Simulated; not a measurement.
**Scandium, fcc under r²SCAN: from relaxation to bulk modulus**

What does r²SCAN give for scandium in the fcc structure? We relax it, solve it on a dense k-mesh, then scale the cell to 7 volumes from 88 to 112 % of the relaxed one and try a fit of the equation of state. The start is ferromagnetic. The k-meshes are 12×12×12 for the relaxation; 19×19×19 for the dense run; 13×13×13 for the volumes.

This is Sc in the fcc structure; at room conditions it is hcp.

Program: an electronic-structure code. Level of theory: DFT r2SCAN, plane waves (500 eV) with PAW, scalar-relativistic; PAW files made under PBE, frozen cores solved again for the functional. These are calculated values, not measurements.

## Step 1: Starting point

The structure is cubic, space group Fm-3m (No. 225). Conventional cell: a = 4.642 Å, b = 4.642 Å, c = 4.642 Å, α = 90.00°, β = 90.00°, γ = 90.00°. Sc (site symmetry m-3m) is surrounded by 12 Sc at 3.28 Å.

Structure file:

```
CELL_PARAMETERS angstrom
0.00000 2.32086 2.32086
2.32086 0.00000 2.32086
2.32086 2.32086 0.00000
ATOMIC_POSITIONS crystal
Sc 0.00000 0.00000 0.00000
```

The atoms start with moments of +1 μB.

## Step 2: Geometry optimisation

Input file input.yaml:

```yaml
crystal:
  lattice:
    - [0.0, 2.3208600778, 2.3208600778]
    - [2.3208600778, 0.0, 2.3208600778]
    - [2.3208600778, 2.3208600778, 0.0]
  atoms:
    - { symbol: Sc, position: [0.0, 0.0, 0.0], spin: 1.0 }
hamiltonian:
  xc: r2scan
  pseudopotentials:
    kind: paw
    paw:
      Sc: "pseudopotentials/Sc.paw"
basis:
  ecutwfc: 500
  fft_grid_basis: typed
kpoints:
  mp_grid: { grid: [12, 12, 12], shift: [0, 0, 0] }
magnetization:
  spin_polarized: true
scf:
  occupations: { method: fermi_dirac, width: 0.05 }
relax:
  max_steps: 60
  f_tol: 0.01
  cell: {}
```

Launch:

```
$ dft run input.yaml --threads 2 --pin off --max-ram 6144MiB --backend cpu --events-out ev --progress --plain --runs-dir out
```

Log:

```text
Warning: RAYON_NUM_THREADS=2 ignored (pool sized by the plan → 2); use --threads N
Engine: dft, aarch64-unknown-linux-gnu
Pseudopotentials: kind: paw
Pseudopotential: Sc, paw, valence charge 11, recommended cutoff 500 eV (meta_gga), <dir>
Functional definition: r2SCAN
  parameter k0 = 0.174
  parameter k1 = 0.065
  parameter a1 = 4.9479
  exchange = r2scan_x(k0 = k0, k1 = k1, a1 = a1)
  correlation = r2scan_c
Crystal: 1 atoms, lattice volume = 25.002 Å³
Basis set: ecut = 500 eV, 609 PW (Γ), exchange–correlation on 96×96×96 points (64 copies of the dense FFT grid, shifted against one another)
Bands: 10, of which v1, the nominal top of the filled ones, is band 6 counted from 1 (5 counted from 0)
Symmetry: 48 space group operations
Space group: Fm-3m (ITA 225), of the structure as read, at distance tolerance 2.9e-5 Å
Magnetic group: BNS 225.116 (UNI 1618), of the structure as read, at distance tolerance 2.9e-5 Å
k-points: 72 of 1728
Non-local potential: Sc, projectors of the file, l = 0: 3, l = 1: 2, l = 2: 3, l = 3: 1
PAW form: soft (Blöchl's): semilocal exchange-correlation on the pseudo side does not see the compensation charge
PAW frozen core: Sc, regenerated for the run's functional (the file was generated under x = pbe(κ = 0.804, μ = 0.2195149727645171), c = pbe(β = 0.06672455060314922))
PAW one-centre angular grid: Sc, 590 points (default); XC on 160 Gauss nodes
Initial density: superposition of atomic densities (chi_scale 0.1, normalization cell)
Starting moments: Σ|m| = 1 μB on 1 of 1 site
Initial wavefunctions: pseudopotential atomic-orbital guess
Functional: x = r2scan, c = r2scan; τ floored in thin density (d = 2e-4 eV/Å³)
iter 1 solved again at ethr=2.23e-3 eV; its pass at ethr=3.10e-3 eV (dr2=2.45e-1 eV) is discarded
SCF iter   1: F=—  HF=-2140.407166 eV  |F-HF|=—  |Δ(HF+E_count)|=         —  Δρ=3.32e-2 (↑3.32e-2 ↓1.04e-2)  dr2=2.59e-1  dr2_τ=4.30e-3  dr2_m=9.46e-2  M=0.767 μB ∫|m|=0.767 μB  β_m=1.00  ethr=2.23e-3  ⟨swp⟩=2.0  Hψ=10489  notcnv=0
Mixer restart at iter 1: flushing history
preconditioner: auto → none  [metal: Δε(μ)=0.013 eV  Ē_g=4.707 eV  σ=0.050 eV  W_gap=0.06  n_scr=8 (ndim 8)  ℏωp=12.9 eV  f_vac=0.000  D(μ)=1.29/eV (n_scr^D=14)  sad-step TF]
SCF iter   2: F=—  HF=-2140.599656 eV  |F-HF|=—  |Δ(HF+E_count)|=         —  Δρ=1.49e-2 (↑1.49e-2 ↓7.24e-3)  dr2=1.51e-1  dr2_τ=4.74e-4  dr2_m=7.26e-3  M=0.632 μB ∫|m|=0.634 μB  β_m=1.00  ethr=2.23e-3  ⟨swp⟩=2.0  Hψ=2308  notcnv=0
Mixer restart at iter 2: flushing history
SCF iter   3: F=—  HF=-2140.533049 eV  |F-HF|=—  |Δ(HF+E_count)|=   6.66e-2  Δρ=5.63e-3 (↑4.96e-3 ↓5.63e-3)  dr2=3.50e-2  dr2_τ=2.61e-4  dr2_m=6.42e-4  M=0.671 μB ∫|m|=0.680 μB  β_m=1.00  ethr=1.38e-3  ⟨swp⟩=2.5  Hψ=2480  notcnv=0  κ⁻¹=1.0e0(r=1)
SCF iter   4: F=—  HF=-2140.527312 eV  |F-HF|=—  |Δ(HF+E_count)|=   5.74e-3  Δρ=3.86e-3 (↑3.86e-3 ↓3.18e-3)  dr2=3.00e-3  dr2_τ=1.80e-4  dr2_m=1.71e-3  M=0.794 μB ∫|m|=0.804 μB  β_m=1.00  ethr=3.18e-4  ⟨swp⟩=3.0  Hψ=2865  notcnv=0  κ⁻¹=2.7e-2(r=2)
SCF iter   5: F=—  HF=-2140.539635 eV  |F-HF|=—  |Δ(HF+E_count)|=   1.23e-2  Δρ=1.11e-3 (↑9.21e-4 ↓1.11e-3)  dr2=3.76e-4  dr2_τ=1.90e-5  dr2_m=6.27e-5  M=0.892 μB ∫|m|=0.900 μB  β_m=1.00  ethr=2.72e-5  ⟨swp⟩=2.0  Hψ=2854  notcnv=0  κ⁻¹=2.4e-3(r=3)
SCF iter   6: F=—  HF=-2140.541029 eV  |F-HF|=—  |Δ(HF+E_count)|=   1.39e-3  Δρ=5.63e-4 (↑5.63e-4 ↓3.90e-4)  dr2=8.13e-5  dr2_τ=4.90e-6  dr2_m=1.32e-5  M=0.902 μB ∫|m|=0.911 μB  β_m=1.00  ethr=3.42e-6  ⟨swp⟩=2.9  Hψ=2594  notcnv=0  κ⁻¹=1.0e-3(r=4)
SCF iter   7: F=—  HF=-2140.541423 eV  |F-HF|=—  |Δ(HF+E_count)|=   3.94e-4  Δρ=2.23e-4 (↑2.06e-4 ↓2.23e-4)  dr2=7.28e-6  dr2_τ=7.30e-7  dr2_m=4.98e-6  M=0.913 μB ∫|m|=0.921 μB  β_m=1.00  ethr=7.39e-7  ⟨swp⟩=2.0  Hψ=2166  notcnv=0  κ⁻¹=4.4e-5(r=5)
SCF iter   8: F=—  HF=-2140.541524 eV  |F-HF|=—  |Δ(HF+E_count)|=   1.01e-4  Δρ=6.43e-5 (↑6.34e-5 ↓6.43e-5)  dr2=6.66e-7  dr2_τ=5.95e-8  dr2_m=3.39e-7  M=0.906 μB ∫|m|=0.914 μB  β_m=1.00  ethr=6.61e-8  ⟨swp⟩=2.0  Hψ=2266  notcnv=0  κ⁻¹=6.9e-6(r=6)
SCF iter   9: F=—  HF=-2140.541541 eV  |F-HF|=—  |Δ(HF+E_count)|=   1.74e-5  Δρ=2.00e-5 (↑2.00e-5 ↓1.34e-5)  dr2=9.81e-8  dr2_τ=8.28e-10  dr2_m=4.39e-8  M=0.904 μB ∫|m|=0.912 μB  β_m=1.00  ethr=6.05e-9  ⟨swp⟩=2.5  Hψ=2363  notcnv=0  κ⁻¹=3.4e-7(r=7)
SCF iter  10: F=—  HF=-2140.541541 eV  |F-HF|=—  |Δ(HF+E_count)|=   5.33e-7  Δρ=7.13e-6 (↑7.13e-6 ↓4.78e-6)  dr2=2.53e-8  dr2_τ=6.34e-10  dr2_m=1.70e-9  M=0.905 μB ∫|m|=0.912 μB  β_m=1.00  ethr=8.92e-10  ⟨swp⟩=2.2  Hψ=2313  notcnv=0  κ⁻¹=1.2e-7(r=8)
SCF iter  11: F=—  HF=-2140.541540 eV  |F-HF|=—  |Δ(HF+E_count)|=   5.32e-7  Δρ=6.63e-6 (↑6.63e-6 ↓4.59e-6)  dr2=5.68e-9  dr2_τ=2.80e-10  dr2_m=6.11e-9  M=0.905 μB ∫|m|=0.912 μB  β_m=1.00  ethr=2.30e-10  ⟨swp⟩=1.3  Hψ=4288  notcnv=0  κ⁻¹=6.6e-8(r=8)
SCF iter  12: F=—  HF=-2140.541540 eV  |F-HF|=—  |Δ(HF+E_count)|=   1.18e-7  Δρ=2.32e-6 (↑2.32e-6 ↓2.01e-6)  dr2=5.42e-10  dr2_τ=4.03e-11  dr2_m=9.31e-10  M=0.905 μB ∫|m|=0.912 μB  β_m=1.00  ethr=5.17e-11  ⟨swp⟩=3.0  Hψ=3604  notcnv=0  κ⁻¹=2.0e-7(r=8)
SCF iter  13: F=-2140.541540 eV  HF=-2140.541540 eV  |F-HF|=1.35e-9  |Δ(HF+E_count)|=   1.25e-8  Δρ=8.44e-7 (↑7.69e-7 ↓8.44e-7)  dr2=5.01e-11  dr2_τ=6.21e-12  dr2_m=1.23e-10  M=0.905 μB ∫|m|=0.912 μB  ethr=4.93e-12  ⟨swp⟩=3.0  Hψ=3535  notcnv=0
SCF 1 converged in 13 iterations: F = -2140.541540 eV  dr2 = 5.01e-11
relax step   1: F+E_penalty+E_count = -2140.54154046 eV  Δ(F+E_penalty+E_count) = +0.000e0 eV  max|allowed force component| = 0.000e0 eV/Å  Δτ_max = 0.0000 Å  P = +1.196 GPa  Ω = 25.002 Å³  (13 SCF iters, dr2 threshold 1.00e-7 eV, accepted)
[... 18 lines left out ...]
relax step   2: F+E_penalty+E_count = -2140.54301273 eV  Δ(F+E_penalty+E_count) = -1.472e-3 eV  max|allowed force component| = 0.000e0 eV/Å  Δτ_max = 0.0000 Å  P = -0.252 GPa  Ω = 25.647 Å³  energy of the carried Pulay correction = -3.735e-4 eV  (9 SCF iters, dr2 threshold 1.00e-7 eV, accepted)
[... 12 lines left out ...]
relax step   3: F+E_penalty+E_count = -2140.54317076 eV  Δ(F+E_penalty+E_count) = -1.580e-4 eV  max|allowed force component| = 0.000e0 eV/Å  Δτ_max = 0.0000 Å  P = -0.006 GPa  Ω = 25.532 Å³  energy of the carried Pulay correction = -3.079e-4 eV  (8 SCF iters, dr2 threshold 1.00e-7 eV, accepted)
[... 13 lines left out ...]
relax step   4: F+E_penalty+E_count = -2140.54349660 eV  Δ(F+E_penalty+E_count) = -3.258e-4 eV  max|allowed force component| = 0.000e0 eV/Å  Δτ_max = 0.0000 Å  P = +0.000 GPa  Ω = 25.532 Å³  stress off target by 1.57e-4 GPa  SCF on the basis re-selected at this cell (its energy is not comparable with the rows above)  (8 SCF iters)
basis re-selected at this cell: Δ(F+E_penalty+E_count) = -3.258e-4 eV, ΔP = +0.006 GPa vs the last step (what re-selecting the basis moved, of the pressure what is left beyond the Pulay correction that the steps carried, after the strain that the cell walked since its last selection, with what the two solves' SCF thresholds leave and, on support functions, any second-order correction that the steps lacked; it is no measure of the basis error at this ecutwfc). The dense FFT grid was sized anew with the basis: this SCF ran on 25×25×25 points, the steps before it on 24×24×24, so part of this shift can come from that change (see relax.cell in the input reference). This SCF's stress stands 1.57e-4 GPa from its target on what of the cell is left free (relax.cell.stress_tol is 5.00e-2 GPa) and its largest allowed force component is 0.00e0 eV/Å (relax.f_tol is 1.00e-2 eV/Å): within both
SCF converged after 8 iterations
Stability not checked: this state was not tested for a lower state beside it, because the mixer in use, unlike msr1, does not test its closes by its own steps (another_mixer; see scf.mixing.algorithm and scf.lower_state_search)
Magnetization: 0.9035 μB (5.9517 up, 5.0483 down)
Absolute magnetization: 0.9123 μB (∫|ρ↑−ρ↓|, with the PAW one-centre terms)
Spin contamination: 0.0310 ħ² per cell (⟨S²⟩ above its minimum at these occupations)
Per-site moments (μB) at R_I (Å): [(0.6236363933084274, 1.3634027610768826)]
Free energy (F): -2140.543497 eV
Harris-Foulkes:  -2140.543497 eV  (|F-HF|=1.36e-12)
Internal energy: -2140.534490 eV  (E = F + TS)
E sigma→0 (E₀):  -2140.538993 eV
Entropy (-TS):   -0.009007 eV (-9.007 meV/atom)
Fermi energy:    9.029415 eV
--- Per-component energies (eV) ---
  E_band       = -184.739656
  E_kinetic    = 259.904271
  E_local      = -854.056952  (includes V_loc(G=0)·N_el)
  E_nonlocal   = 81.833545
  E_hartree    = 290.405860
  E_xc         = -99.927950
  E_vxc        = -141.240476  (∫ρ·V_xc dr)
  E_paw        = -963.942638  (= ΣΔE_a)
  E_vpaw       = -121.337687  (= ΣTr[D̂ρ^β])
  E_aug_tail   = 0.000005  (compensation charges beyond the density's cutoff)
  E_vtau       = 9.345903  (kinetic-family band-sum trace: ∫τ·v_τ [+ j·A + Jᵃ·Aᵃ] dr)
  E_ewald      = -854.512137
  E_core_change = -0.238492  (= ΣΔE_core)
  E_smearing   = -0.009007  (= −TS)
  E_closure    = 0.000000  (closes the sum)
  Σ components = -2140.543497   (vs F -2140.543497, Δ=0.00e0)
--- Forces (eV/Å), atoms counted from 1 ---
  atom   1  Sc    -0.00000000    -0.00000000    -0.00000000
  max |Σ_I F_I| component: 2.26e-32 eV/Å
--- Stress (GPa, compression-positive) ---
        0.000157       0.000000       0.000000
        0.000000       0.000157      -0.000000
        0.000000       0.000000       0.000157
  P = ⅓ Tr σ = 0.0002 GPa (0.002 kbar)
--- Relaxed structure (3 steps of the walk, 3 accepted, 1 SCFs on fresh bases) ---
  F+E_penalty+E_count = -2140.54349660 eV   max|allowed force component| = 0.000e0 eV/Å   (the final SCF, on the basis selected at the relaxed cell)
  cell:  # Å, volume = 25.5320 Å³
    - [3.5667604230269136e-34, 2.3371426372022444, 2.3371426372022444]
    - [2.3371426372022444, -1.9107645123358472e-35, 2.3371426372022444]
    - [2.3371426372022444, 2.3371426372022444, -4.4584505287836436e-35]
  atoms:
    - { symbol: Sc, position: [0.0, 0.0, 0.0] }
```

Wall time 12 s (2 threads of Arm Neoverse V1, shared host); peak memory 0.38 GiB.

The walk, from the log:

```
step  energy change (meV/atom)  largest force (eV/Å)  pressure (GPa)  volume (Å³/atom)
   1                      0.00                0.0000            1.20            25.002
   2                     -1.47                0.0000           -0.25            25.647
   3                     -1.63                0.0000           -0.01            25.532
   4                     -1.96                0.0000            0.00            25.532
```

Steps that repeat a cell are solved on a basis chosen anew, so their changes of energy are no gain of the relaxation.

Changes in the cell that was computed:

|  | before | after | change |
| --- | --- | --- | --- |
| a (Å) | 3.282 | 3.305 | +0.7 % |
| b (Å) | 3.282 | 3.305 | +0.7 % |
| c (Å) | 3.282 | 3.305 | +0.7 % |
| volume (Å³/atom) | 25.002 | 25.532 | +2.1 % |
| shortest distance (Å) | 3.282 | 3.305 | +0.7 % |
| space group (spins left aside) | Fm-3m | Fm-3m | same |

## Step 3: Dense single point

Input file input.yaml:

```yaml
crystal:
  lattice:
    - [0.0, 2.3371426372, 2.3371426372]
    - [2.3371426372, 0.0, 2.3371426372]
    - [2.3371426372, 2.3371426372, 0.0]
  atoms:
    - { symbol: Sc, position: [0.0, 0.0, 0.0], spin: 0.624 }
hamiltonian:
  xc: r2scan
  pseudopotentials:
    kind: paw
    paw:
      Sc: "pseudopotentials/Sc.paw"
basis:
  ecutwfc: 500
  fft_grid_basis: typed
kpoints:
  mp_grid: { grid: [19, 19, 19], shift: [0, 0, 0] }
magnetization:
  spin_polarized: true
scf:
  occupations: { method: fermi_dirac, width: 0.05 }
```

Launch:

```
$ dft run input.yaml --threads 2 --pin off --max-ram 6144MiB --backend cpu --events-out ev --progress --plain --runs-dir out
```

Log, cut to the lines that bear on the results:

```text
Warning: RAYON_NUM_THREADS=2 ignored (pool sized by the plan → 2); use --threads N
[...]
Pseudopotentials: kind: paw
Pseudopotential: Sc, paw, valence charge 11, recommended cutoff 500 eV (meta_gga), <dir>
Functional definition: r2SCAN
[...]
Crystal: 1 atoms, lattice volume = 25.532 Å³
Basis set: ecut = 500 eV, 645 PW (Γ), exchange–correlation on 100×100×100 points (64 copies of the dense FFT grid, shifted against one another)
Bands: 10, of which v1, the nominal top of the filled ones, is band 6 counted from 1 (5 counted from 0)
Symmetry: 48 space group operations
Space group: Fm-3m (ITA 225), of the structure as read, at distance tolerance 2.9e-5 Å
Magnetic group: BNS 225.116 (UNI 1618), of the structure as read, at distance tolerance 2.9e-5 Å
k-points: 220 of 6859
[...]
Starting moments: Σ|m| = 0.624 μB on 1 of 1 site
[...]
SCF iter   1: F=—  HF=-2140.533357 eV  |F-HF|=—  |Δ(HF+E_count)|=         —  Δρ=2.62e-2 (↑2.62e-2 ↓6.76e-3)  dr2=2.99e-1  dr2_τ=2.12e-3  dr2_m=3.54e-2  M=0.493 μB ∫|m|=0.493 μB  β_m=1.00  ethr=2.58e-3  ⟨swp⟩=1.9  Hψ=31629  notcnv=0
[...]
SCF iter  14: F=-2140.544234 eV  HF=-2140.544234 eV  |F-HF|=1.13e-9  |Δ(HF+E_count)|=   1.50e-8  Δρ=1.23e-6 (↑1.23e-6 ↓1.19e-6)  dr2=3.02e-11  dr2_τ=1.67e-11  dr2_m=3.38e-10  M=0.918 μB ∫|m|=0.927 μB  ethr=6.32e-12  ⟨swp⟩=1.0  Hψ=13125  notcnv=0
[...]
this state was not tested for a lower state beside it, because the mixer in use, unlike msr1, does not test its closes by its own steps (another_mixer; see scf.mixing.algorithm and scf.lower_state_search)
SCF converged after 14 iterations
Magnetization: 0.9180 μB (5.9590 up, 5.0410 down)
Absolute magnetization: 0.9264 μB (∫|ρ↑−ρ↓|, with the PAW one-centre terms)
Spin contamination: 0.0311 ħ² per cell (⟨S²⟩ above its minimum at these occupations)
Per-site moments (μB) at R_I (Å): [(0.6331786120785294, 1.363402761075573)]
Free energy (F): -2140.544234 eV
[...]
E sigma→0 (E₀):  -2140.540245 eV
Entropy (-TS):   -0.007978 eV (-7.978 meV/atom)
Fermi energy:    9.027364 eV
[...]
```

Run time: 10 s. Hardware: 2 threads of Arm Neoverse V1, shared host; peak memory 0.44 GiB.

## Step 4: The cell scaled to 88 % of its volume

Input file input.yaml:

```yaml
crystal:
  lattice:
    - [0.0, 2.2396463281, 2.2396463281]
    - [2.2396463281, 0.0, 2.2396463281]
    - [2.2396463281, 2.2396463281, 0.0]
  atoms:
    - { symbol: Sc, position: [0.0, 0.0, 0.0], spin: 0.633 }
hamiltonian:
  xc: r2scan
  pseudopotentials:
    kind: paw
    paw:
      Sc: "pseudopotentials/Sc.paw"
basis:
  ecutwfc: 500
  fft_grid_basis: typed
kpoints:
  mp_grid: { grid: [13, 13, 13], shift: [0, 0, 0] }
magnetization:
  spin_polarized: true
scf:
  occupations: { method: fermi_dirac, width: 0.05 }
  lower_state_search: "off"
output:
  stress: true
```

Launch:

```
$ dft run input.yaml --threads 2 --pin off --max-ram 6144MiB --backend cpu --events-out ev --progress --plain --runs-dir out
```

Log, cut to the lines that bear on the results:

```text
Warning: RAYON_NUM_THREADS=2 ignored (pool sized by the plan → 2); use --threads N
[...]
Pseudopotentials: kind: paw
Pseudopotential: Sc, paw, valence charge 11, recommended cutoff 500 eV (meta_gga), <dir>
Functional definition: r2SCAN
[...]
Crystal: 1 atoms, lattice volume = 22.468 Å³
Basis set: ecut = 500 eV, 537 PW (Γ), exchange–correlation on 96×96×96 points (64 copies of the dense FFT grid, shifted against one another)
Bands: 10, of which v1, the nominal top of the filled ones, is band 6 counted from 1 (5 counted from 0)
Symmetry: 48 space group operations
Space group: Fm-3m (ITA 225), of the structure as read, at distance tolerance 2.8e-5 Å
Magnetic group: BNS 225.116 (UNI 1618), of the structure as read, at distance tolerance 2.8e-5 Å
k-points: 84 of 2197
[...]
Starting moments: Σ|m| = 0.633 μB on 1 of 1 site
[...]
WARN: the starting moments were not kept: the SCF closed with an absolute magnetisation of 3.1e-5 μB, where they sum to 0.633 μB in size (1 site). That is at most 0.1 of that sum. Measured as dr2_m measures the in/out step, that magnetisation stands 1.3e-10 eV from none, at or under the [...]
this state was not tested for a lower state beside it, because the mixer in use, unlike msr1, does not test its closes by its own steps (another_mixer; see scf.mixing.algorithm and scf.lower_state_search)
SCF converged after 33 iterations
Magnetization: -0.0000 μB (5.5000 up, 5.5000 down)
Absolute magnetization: 0.0000 μB (∫|ρ↑−ρ↓|, with the PAW one-centre terms)
Spin contamination: 0.0000 ħ² per cell (⟨S²⟩ above its minimum at these occupations)
Per-site moments (μB) at R_I (Å): [(-1.9760695922970537e-5, 1.3065270124987256)]
Free energy (F): -2140.468240 eV
[...]
E sigma→0 (E₀):  -2140.461101 eV
Entropy (-TS):   -0.014279 eV (-14.279 meV/atom)
Fermi energy:    10.459825 eV
[...]
--- Stress (GPa, compression-positive) ---
        6.747525      -0.000000      -0.000000
       -0.000000       6.747525       0.000000
       -0.000000      -0.000000       6.747525
  P = ⅓ Tr σ = 6.7475 GPa (67.475 kbar)
```

It took 9.7 s on 2 threads of Arm Neoverse V1, shared host; peak memory 0.35 GiB.

(Continued in part 2 of 2.)
